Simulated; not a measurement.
**Sc2PN: a single-point run**

The task is a single-point run on Sc2PN. The structure is shown as the input types it. The cell is built on a prototype (ordering on rocksalt) and needn't be the phase found in nature.

Computed with an electronic-structure code (density functional or hybrid calculation with the settings of its input, plane waves (as first typed), unless a step's input says otherwise).

5 further runs of the same task are left out: 1 for a known fault of the program, 4 that didn't finish.

### Step 1. The starting structure

It takes space group P4/mmm (No. 123, tetragonal). Conventional cell: a = 3.495 Å, b = 3.495 Å, c = 4.988 Å, α = 90.00°, β = 90.00°, γ = 90.00°. N (site symmetry 4/mmm) is surrounded by 6 Sc at 2.47 to 2.49 Å. Sc (site symmetry 4/mmm) is surrounded by 4 P at 2.47 Å and 2 N at 2.49 Å. P (site symmetry 4/mmm) is surrounded by 6 Sc at 2.47 to 2.49 Å. Sc (site symmetry 4/mmm) is surrounded by 4 N at 2.47 Å and 2 P at 2.49 Å.

The input asks for a charge of -0.05 e on the cell.

Coordinates:

```xyz
4
Lattice="3.4952 0.0000 0.0000 0.0000 3.4952 0.0000 0.0000 0.0000 4.9885" Properties=species:S:1:pos:R:3 pbc="T T T"
N     0.0000    0.0000    0.0000
Sc    0.0000    0.0000    2.4942
P     1.7476    1.7476    2.4942
Sc    1.7476    1.7476    0.0000
```

### Step 2. Running it

File input.yaml:

```yaml
crystal:
  lattice:
    - [3.4951560861, 0.0, 0.0]
    - [0.0, 3.4951560861, 0.0]
    - [0.0, 0.0, 4.9884601351]
  atoms:
    - { symbol: "N", position: [0.0, 0.0, 0.0] }
    - { symbol: Sc, position: [0.0, 0.0, 0.5] }
    - { symbol: P, position: [0.5, 0.5, 0.5] }
    - { symbol: Sc, position: [0.5, 0.5, 0.0] }
kpoints:
  mp_grid: { grid: [6, 6, 4] }
hamiltonian:
  xc: pbe
scf:
  occupations: { method: fermi_dirac, width: 0.02 }
  n_extra_bands: 5
  max_iter: 64
output:
  forces: true
  stress: true
  eigenvalues: true
total_charge: -0.05
```

Run with:

```sh
> dft run input.yaml --threads 4 --pin off --max-ram 3686MiB --backend cpu --events-out ev --progress --plain --runs-dir out
```

**Question.** How will this run end, and is anything wrong with its input?

This run ends as converged. That alone doesn't make the input a sound one.

The suspect setting: total_charge is -0.05. With this charge the calculation describes a differently charged system.

Run again and compare: delete total_charge (the default then holds).

Of two timed runs behind this (inputs of 4 atoms), the shorter took 1.1 s of wall time and the longer 1.2 s, on 4 threads (processor not recorded). For example: PBE single point, 1.1 s. The program was a development build.
